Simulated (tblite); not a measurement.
# One shape, several levels: CH2BCl2N (SMILES C#[N+][BH-](Cl)Cl)

Wanted: a comparison of 3 runs (IPEA1-xTB, GFN2-xTB, GFN1-xTB) of CH2BCl2N. 

The results are computed with tblite 0.8.0.

32 further runs of the same task are left out: 32 set aside as unsound or not needed.

## (1) Starting point

CH2BCl2N: 7 atoms, total charge 0, spin state singlet. SMILES: `C#[N+][BH-](Cl)Cl`. The N2–B3 distance was set to 2.680 Å, away from the relaxed value. At this shape a bond of the SMILES string is far longer than usual.

Bond lengths: C1–N2 1.144 Å, B3–Cl4 1.841 Å, B3–Cl5 1.838 Å, C1–H6 1.056 Å, B3–H7 1.178 Å. Angles: Cl4–B3–Cl5 113.2°, N2–C1–H6 179.2°, Cl4–B3–H7 113.7°, Cl5–B3–H7 113.8°.

## (2) Energy and gradient at IPEA1-xTB (run 1)

The input, run.py:

```python
"""IPEA1-xTB energy and gradient with ASE"""
import json
import numpy as np
from ase import Atoms
from ase.units import Bohr
from tblite.ase import TBLite
from ase.units import kJ, mol as mol_
from ase.units import Debye

atoms = Atoms(["C", "N", "B", "Cl", "Cl", "H", "H"], positions=Bohr * np.array([
    [-1.414443, 1.111928, 5.101461],
    [-0.527122, 0.450618, 3.243558],
    [0.770347, -0.563063, -1.545588],
    [-2.065376, -2.209014, -2.708563],
    [1.141829, 2.627532, -2.869133],
    [-2.256713, 1.728961, 6.802064],
    [2.621504, -1.795391, -1.638279],
]))
start = atoms.get_positions()

atoms.calc = TBLite(
    method="IPEA1-xTB",
    charge=0,
    accuracy=0.1,
    spin_polarization=1.0,
    verbosity=0,
)
print(f"E: {atoms.get_potential_energy() / (kJ / mol_):.6f} kJ/mol")
print(f"Dipole: {np.linalg.norm(atoms.get_dipole_moment()) / Debye:.4f} D")
print("Charges:", np.round(atoms.get_charges(), 4))
print("Forces (eV/angstrom):")
for a, F in zip(atoms, atoms.get_forces()):
    print(f"{a.symbol:<2} {F[0]:11.6f} {F[1]:11.6f} {F[2]:11.6f}")
json.dump(dict(energy=atoms.get_potential_energy(), forces=atoms.get_forces().tolist(), dipole=atoms.get_dipole_moment().tolist(), charges=atoms.get_charges().tolist(),
               symbols=atoms.get_chemical_symbols(), start=start.tolist(), final=atoms.positions.tolist()), open("results.json", "w"))
```

Command:

```sh
$ python run.py
```

Output:

```text
E: -46304.207091 kJ/mol
Dipole: 5.6932 D
Charges: [ 0.1342 -0.1652  0.0918 -0.1086 -0.1069  0.1455  0.0092]
Forces (eV/angstrom):
C     0.424086   -0.340175   -1.029078
N    -0.136747    0.101996   -0.185674
B    -2.220211    1.316574   -3.737956
Cl    2.722391    2.052701    1.756302
Cl   -0.769741   -3.197001    1.925531
H    -0.001289    0.014280    0.116650
H    -0.018488    0.051626    1.154226
```

It took 0.29 s on 1 thread of Intel Xeon at 2.50GHz (Skylake/Cascade Lake), shared host.

## (3) Energy and gradient at GFN2-xTB (run 2)

The input, job.py:

```python
import json
import numpy as np
from tblite.interface import Calculator
from tblite.interface import symbols_to_numbers

geometry = """
C     -0.748491     0.588407     2.699577
N     -0.278941     0.238457     1.716417
B      0.407650    -0.297960    -0.817890
Cl    -1.092950    -1.168960    -1.433310
Cl     0.604230     1.390430    -1.518280
H     -1.194201     0.914927     3.599497
H      1.387240    -0.950080    -0.866940
"""
lines = [l.split() for l in geometry.strip().splitlines()]
symbols = [l[0] for l in lines]
numbers = np.array(symbols_to_numbers(symbols))
positions = np.array([l[1:4] for l in lines], float) / 0.529177210903

calc = Calculator("GFN2-xTB", numbers, positions, charge=0, uhf=0)
calc.set("accuracy", 0.1)
res = calc.singlepoint()

print(f"Total energy: {res.get('energy') * 627.5095:.8f} kcal/mol")
eps = np.atleast_2d(res.get("orbital-energies")) * 27.211386
occ = np.atleast_2d(res.get("orbital-occupations"))
filled = occ.sum(axis=0) if eps.shape[0] == 1 else occ[0]
homo = np.nonzero(filled > 0.5)[0].max()
print("  MO   occupation   energy/eV")
for i in range(max(0, homo - 4), min(eps.shape[1], homo + 5)):
    print(f"{i + 1:4d} {filled[i]:10.4f} {eps[0, i]:12.4f}")
mu = res.get("dipole") * 2.541746
print(f"dipole: {np.linalg.norm(mu):.4f} D, components " + " ".join(f"{c:.4f}" for c in mu))
q = res.get("charges")
g = res.get("gradient")
print("atom     charge      dE/dx        dE/dy        dE/dz   (Eh/bohr)")
for i, s in enumerate(symbols):
    print(f"{s:<2}{i + 1:<3} {q[i]:9.4f} {g[i, 0]:12.7f} {g[i, 1]:12.7f} {g[i, 2]:12.7f}")
print(f"gradient norm {np.linalg.norm(g):.6f} Eh/bohr")
out = {k: np.asarray(res.get(k)).tolist() for k in ("energy", "gradient", "charges", "dipole", "orbital-energies", "orbital-occupations")}
out.update(symbols=symbols, positions=(positions * 0.529177210903).tolist())
json.dump(out, open("results.json", "w"))
```

Command:

```sh
$ python job.py
```

Output:

```text
------------------------------------------------------------
  cycle        total energy    energy error   density error
------------------------------------------------------------
      1     -16.10842462427  -1.6248451E+01   3.4834171E-01
      2     -16.22872634203  -1.2030172E-01   2.4074529E-01
      3     -16.32963020509  -1.0090386E-01   1.5050352E-01
      4     -16.37503963050  -4.5409425E-02   3.9311541E-02
      5     -16.38614168185  -1.1102051E-02   2.5418730E-02
      6     -16.37972139094   6.4202909E-03   3.0225542E-02
      7     -16.38703299466  -7.3116037E-03   7.3724115E-03
      8     -16.38737533182  -3.4233716E-04   2.4061510E-03
      9     -16.38739584645  -2.0514630E-05   7.8035885E-04
     10     -16.38739568935   1.5710418E-07   4.6489163E-04
     11     -16.38739564943   3.9913157E-08   4.2164120E-04
     12     -16.38739702161  -1.3721741E-06   7.9174169E-05
     13     -16.38739705298  -3.1370284E-08   4.3610925E-05
     14     -16.38739706690  -1.3919365E-08   1.1029911E-05
     15     -16.38739706718  -2.8800073E-10   4.7915196E-06
     16     -16.38739706734  -1.5733193E-10   1.4222973E-06
------------------------------------------------------------

 total:                                   0.012 sec
Total energy: -10283.24734003 kcal/mol
  MO   occupation   energy/eV
  10     2.0000     -12.9715
  11     2.0000     -12.2948
  12     2.0000     -11.7034
  13     2.0000     -11.5010
  14     2.0000     -11.4787
  15     0.0000      -8.2011
  16     0.0000      -6.9922
  17     0.0000      -6.9758
  18     0.0000      -2.3427
dipole: 4.3939 D, components -0.4584 0.4667 4.3449
atom     charge      dE/dx        dE/dy        dE/dz   (Eh/bohr)
C 1      0.0870   -0.0069710    0.0055609    0.0178035
N 2     -0.1508    0.0051015   -0.0040079   -0.0120620
B 3      0.3915    0.0150144   -0.0079186    0.0529336
Cl4     -0.2052   -0.0246566   -0.0178984   -0.0199808
Cl5     -0.2040    0.0062032    0.0285115   -0.0214925
H 6      0.1016    0.0002718   -0.0003591   -0.0013890
H 7     -0.0200    0.0050367   -0.0038883   -0.0158129
gradient norm 0.081288 Eh/bohr
```

Run time: 0.28 s. Hardware: 1 thread of Intel Xeon at 2.50GHz (Skylake/Cascade Lake), shared host.

## (4) Energy and gradient at GFN1-xTB (run 3)

The input, calc.py:

```python
import json
import numpy as np
from tblite.interface import Calculator
from tblite.interface import symbols_to_numbers

geometry = """
C     -0.748491     0.588407     2.699577
N     -0.278941     0.238457     1.716417
B      0.407650    -0.297960    -0.817890
Cl    -1.092950    -1.168960    -1.433310
Cl     0.604230     1.390430    -1.518280
H     -1.194201     0.914927     3.599497
H      1.387240    -0.950080    -0.866940
"""
lines = [l.split() for l in geometry.strip().splitlines()]
symbols = [l[0] for l in lines]
numbers = np.array(symbols_to_numbers(symbols))
positions = np.array([l[1:4] for l in lines], float) / 0.529177210903

tb = Calculator("GFN1-xTB", numbers, positions, charge=0, uhf=0)
tb.set("accuracy", 0.1)
res = tb.singlepoint()

print(f"total energy: {res.get('energy'):.8f} Eh")
eps = np.atleast_2d(res.get("orbital-energies")) * 27.211386
occ = np.atleast_2d(res.get("orbital-occupations"))
filled = occ.sum(axis=0) if eps.shape[0] == 1 else occ[0]
homo = np.nonzero(filled > 0.5)[0].max()
print("  MO   occupation   energy/eV")
for i in range(max(0, homo - 4), min(eps.shape[1], homo + 5)):
    print(f"{i + 1:4d} {filled[i]:10.4f} {eps[0, i]:12.4f}")
mu = res.get("dipole") * 2.541746
print(f"dipole: {np.linalg.norm(mu):.4f} D, components " + " ".join(f"{c:.4f}" for c in mu))
q = res.get("charges")
g = res.get("gradient")
print("atom     charge      dE/dx        dE/dy        dE/dz   (Eh/bohr)")
for i, s in enumerate(symbols):
    print(f"{s:<2}{i + 1:<3} {q[i]:9.4f} {g[i, 0]:12.7f} {g[i, 1]:12.7f} {g[i, 2]:12.7f}")
print(f"gradient norm {np.linalg.norm(g):.6f} Eh/bohr")
out = {k: np.asarray(res.get(k)).tolist() for k in ("energy", "gradient", "charges", "dipole", "orbital-energies", "orbital-occupations")}
out.update(symbols=symbols, positions=(positions * 0.529177210903).tolist())
json.dump(out, open("results.json", "w"))
```

Command:

```sh
$ python calc.py
```

Output:

```text
------------------------------------------------------------
  cycle        total energy    energy error   density error
------------------------------------------------------------
      1     -16.11032633324  -1.6255495E+01   5.2437001E-01
      2     -16.22681247485  -1.1648614E-01   3.5335466E-01
      3     -16.25551419153  -2.8701717E-02   1.8980846E-01
      4     -16.25874179472  -3.2276032E-03   5.0375842E-02
      5     -16.25999973706  -1.2579423E-03   4.1964911E-03
      6     -16.26000604577  -6.3087041E-06   3.4214849E-03
      7     -16.26001795439  -1.1908620E-05   4.3943229E-04
      8     -16.26001816069  -2.0629727E-07   2.9025851E-05
      9     -16.26001816115  -4.6330229E-10   2.8218636E-06
     10     -16.26001816116  -1.0068391E-11   5.9367841E-07
------------------------------------------------------------

 total:                                   0.013 sec
total energy: -16.26001816 Eh
  MO   occupation   energy/eV
  10     2.0000     -13.9260
  11     2.0000     -13.2997
  12     2.0000     -12.6992
  13     2.0000     -12.4383
  14     2.0000     -12.3008
  15     0.0000      -8.3604
  16     0.0000      -7.2114
  17     0.0000      -7.1968
  18     0.0000      -4.4297
dipole: 4.6785 D, components -0.4806 0.5030 4.6265
atom     charge      dE/dx        dE/dy        dE/dz   (Eh/bohr)
C 1      0.2102   -0.0023744    0.0020971    0.0073316
N 2     -0.2475   -0.0014768    0.0009311    0.0032728
B 3      0.3885    0.0176415   -0.0093251    0.0561636
Cl4     -0.1881   -0.0215884   -0.0159685   -0.0208177
Cl5     -0.1864    0.0055815    0.0246720   -0.0220578
H 6      0.0733    0.0019424   -0.0015946   -0.0050647
H 7     -0.0501    0.0002742   -0.0008119   -0.0188278
gradient norm 0.079361 Eh/bohr
```

Wall time 0.37 s (1 thread of Intel Xeon at 2.50GHz (Skylake/Cascade Lake), shared host).

## (5) Overview of the runs

```csv
run,level,spin polarization,energy (Eh),dipole moment (D),largest force (eV/Å),wall time
1,IPEA1-xTB,1,-17.636341,5.69,4.543,0.29 s
2,GFN2-xTB,–,-16.387397,4.39,2.858,0.28 s
3,GFN1-xTB,–,-16.260018,4.68,3.065,0.37 s
```

## (6) Summary of results

```
                       quantity         value
            run 3: total energy  -16.26002 Eh
           run 3: dipole moment        4.68 D
             run 3: HOMO energy     -12.30 eV
             run 3: LUMO energy      -8.36 eV
           run 3: HOMO–LUMO gap       3.94 eV
run 3: largest force on an atom    3.065 eV/Å
```

**Reading.** The dipole moment (its size) runs from 4.39 D (GFN2-xTB) to 5.69 D (IPEA1-xTB). Force-field and semi-empirical energies have zeros of their own, so their totals don't compare. All runs together took 0.94 s, the longest 0.37 s.
